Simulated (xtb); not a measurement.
# VCl3 (SMILES [Cl][V]([Cl])[Cl]) at 3 levels

Wanted: a comparison of 3 runs (GFN-FF, GFN1-xTB, GFN2-xTB) of VCl3. 

The results are computed with xtb 6.7.1.

3 further runs of the same task are left out: 2 that didn't finish, 1 set aside as unsound or not needed.

### 1 The system as given

The species is VCl3 (4 atoms), meant as a triplet with charge 0. As SMILES, `[Cl][V]([Cl])[Cl]`. Geometry: a GFN2-xTB relaxation, a rough one for these elements and not checked as a minimum.

Bond lengths: V1–Cl2 1.974 Å, V1–Cl3 2.069 Å, V1–Cl4 1.974 Å. Angles: Cl2–V1–Cl3 112.9°, Cl2–V1–Cl4 134.4°, Cl3–V1–Cl4 112.7°.

### 2 Energy and gradient at GFN-FF (run 1)

File input.inp:

```
$chrg 0
$spin 2
$end
```

File coord:

```
$coord
      0.125477814675     -0.221381415500      0.002399952178  v
      3.833101573930      0.192298530442      0.020314555840  cl
     -1.787643119373      3.189215191486     -0.027684487726  cl
     -2.170936269231     -3.160132306428      0.004969979708  cl
$end
```

On the command line:

```
$ xtb coord -I input.inp --grad --gfnff | tee coord.out
```

The log of the run:

```text
* xtb version 6.7.1
[...]
         ::                     SUMMARY                     ::
         :::::::::::::::::::::::::::::::::::::::::::::::::::::
         :: total energy              -0.372599799168 Eh    ::
         :: gradient norm              0.046951549549 Eh/a0 ::
         ::.................................................::
         :: bond energy               -0.326049974516 Eh    ::
         :: angle energy               0.004351077012 Eh    ::
         :: torsion energy             0.000000000000 Eh    ::
         :: repulsion energy           0.003978839646 Eh    ::
         :: electrostat energy        -0.052109245101 Eh    ::
         :: dispersion energy         -0.002770496209 Eh    ::
         :: HB energy                  0.000000000000 Eh    ::
         :: XB energy                  0.000000000000 Eh    ::
         :: bonded atm energy          0.000000000000 Eh    ::
         :: external energy            0.000000000000 Eh    ::
         :: add. restraining           0.000000000000 Eh    ::
         :: total charge               0.000000000000 e     ::
[...]
molecular dipole:
                 x           y           z       tot (Debye)
 q only:        0.029      -0.051       0.001       0.148
           -------------------------------------------------
          | TOTAL ENERGY               -0.372599799168 Eh   |
          | GRADIENT NORM               0.046951549549 Eh/α |
           -------------------------------------------------
########################################################################
[WARNING] Runtime exception occurred
-1- gfnff_setup: Could not read topology file.
########################################################################
[...]
```

Standard error:

```text
normal termination of xtb
```

It took 0.013 s on 1 thread of Arm Neoverse V2, shared host.

### 3 Energy and gradient at GFN1-xTB (run 2)

File struc.tmol:

```
$coord
      0.125477814675     -0.221381415500      0.002399952178  v
      3.833101573930      0.192298530442      0.020314555840  cl
     -1.787643119373      3.189215191486     -0.027684487726  cl
     -2.170936269231     -3.160132306428      0.004969979708  cl
$end
```

On the command line:

```
$ xtb --json --gfn 1 --uhf 2 --grad --parallel 1 -- struc.tmol > out.txt
```

The log of the run:

```text
* xtb version 6.7.1
[...]
          :  # basis functions                  40          :
[...]
          :  # electrons                        26          :
[...]
          :  Hamiltonian                  GFN1-xTB          :
[...]
          :  net charge                          0          :
          :  unpaired electrons                  2          :
[...]
   *** convergence criteria satisfied after 21 iterations ***
[...]
         ::                     SUMMARY                     ::
         :::::::::::::::::::::::::::::::::::::::::::::::::::::
         :: total energy             -14.202855416856 Eh    ::
         :: gradient norm              0.052524939109 Eh/a0 ::
         :: HOMO-LUMO gap              0.274314759398 eV    ::
         ::.................................................::
         :: SCC energy               -14.239390094238 Eh    ::
         :: -> electrostatic           0.049481555917 Eh    ::
         :: repulsion energy           0.038545155173 Eh    ::
         :: dispersion energy         -0.002010477791 Eh    ::
         :: halogen bond corr.         0.000000000000 Eh    ::
         :: add. restraining           0.000000000000 Eh    ::
         :: total charge              -0.000000000000 e     ::
         :::::::::::::::::::::::::::::::::::::::::::::::::::::
[...]
        14        0.9951           -0.3981007             -10.8329 (HOMO)
        15        0.0049           -0.3880198             -10.5586 (LUMO)
[...]
     #   Z sym  total        # sym  WBO       # sym  WBO       # sym  WBO
 ---------------------------------------------------------------------------
     1  23      4.071 --     4      1.394     2      1.394     3      1.282
     2  17      1.529 --     1      1.394
     3  17      1.424 --     1      1.282
     4  17      1.529 --     1      1.394
 ---------------------------------------------------------------------------
[...]
          | TOTAL ENERGY              -14.202855416856 Eh   |
          | GRADIENT NORM               0.052524939109 Eh/α |
          | HOMO-LUMO GAP               0.274314759398 eV   |
           -------------------------------------------------
[...]
```

Standard error:

```text
normal termination of xtb
```

Wall time 0.021 s (1 thread of Arm Neoverse V2, shared host).

### 4 Energy and gradient at GFN2-xTB (run 3)

File xcontrol:

```
$chrg 0
$spin 2
$end
```

File struc.xyz:

```xyz
4
start
V      0.066400    -0.117150     0.001270
Cl     2.028390     0.101760     0.010750
Cl    -0.945980     1.687660    -0.014650
Cl    -1.148810    -1.672270     0.002630
```

On the command line:

```
$ xtb --json --grad --input xcontrol -- struc.xyz > run.log
```

The log of the run:

```text
* xtb version 6.7.1
[...]
          :  # basis functions                  40          :
[...]
          :  # electrons                        26          :
[...]
          :  Hamiltonian                  GFN2-xTB          :
[...]
          :  net charge                          0          :
          :  unpaired electrons                  2          :
[...]
   *** convergence criteria satisfied after 22 iterations ***
[...]
         ::                     SUMMARY                     ::
         :::::::::::::::::::::::::::::::::::::::::::::::::::::
         :: total energy             -15.715566941542 Eh    ::
         :: gradient norm              0.000536218719 Eh/a0 ::
         :: HOMO-LUMO gap              0.388232637202 eV    ::
         ::.................................................::
         :: SCC energy               -15.745431283816 Eh    ::
         :: -> isotropic ES            0.007704153454 Eh    ::
         :: -> anisotropic ES          0.000102400371 Eh    ::
         :: -> anisotropic XC         -0.001752197472 Eh    ::
         :: -> dispersion             -0.003991215162 Eh    ::
         :: repulsion energy           0.029864342275 Eh    ::
         :: add. restraining           0.000000000000 Eh    ::
         :: total charge              -0.000000000000 e     ::
         :::::::::::::::::::::::::::::::::::::::::::::::::::::
[...]
        14        0.9995           -0.3677199             -10.0062 (HOMO)
        15        0.0005           -0.3534526              -9.6179 (LUMO)
[...]
     #   Z          covCN         q      C6AA      α(0)
     1  23          2.317     0.290   204.440    32.572
     2  17          0.774    -0.092   101.865    15.439
     3  17          0.775    -0.106   102.301    15.472
     4  17          0.774    -0.092   101.848    15.438
[...]
molecular dipole:
                 x           y           z       tot (Debye)
 q only:        0.072      -0.131       0.001
   full:        0.197      -0.351       0.003       1.022
molecular quadrupole (traceless):
[...]
          | TOTAL ENERGY              -15.715566941542 Eh   |
          | GRADIENT NORM               0.000536218719 Eh/α |
          | HOMO-LUMO GAP               0.388232637202 eV   |
           -------------------------------------------------
[...]
```

Standard error:

```text
normal termination of xtb
```

Wall time 0.026 s (1 thread of Arm Neoverse V2, shared host).

### 5 All runs side by side

```tsv
run	level	energy (Eh)	dipole moment (D)	dispersion energy (kJ/mol)	largest force (eV/Å)	wall time
1	GFN-FF	-0.372600	0.15	-7.27	1.531	0.013 s
2	GFN1-xTB	-14.202855	0.69	-5.28	1.688	0.021 s
3	GFN2-xTB	-15.715567	1.02	-10.48	0.020	0.026 s
```

### 6 Outcome

| quantity | value |
| --- | --- |
| run 3: total energy | -15.71557 Eh |
| run 3: dipole moment | 1.02 D |
| run 3: HOMO energy (partly filled) | -10.01 eV |
| run 3: LUMO energy | -9.62 eV |
| run 3: dispersion energy | -10.48 kJ/mol |
| run 3: largest force on an atom | 0.020 eV/Å |
| run 3: mean polarisability (D4 model) | 78.9 bohr³ |

**Reading.** The dipole moment (its size) runs from 0.15 D (GFN-FF) to 1.02 D (GFN2-xTB). Force-field and semi-empirical energies have zeros of their own, so their totals don't compare. All runs together took 0.06 s, the longest 0.026 s.
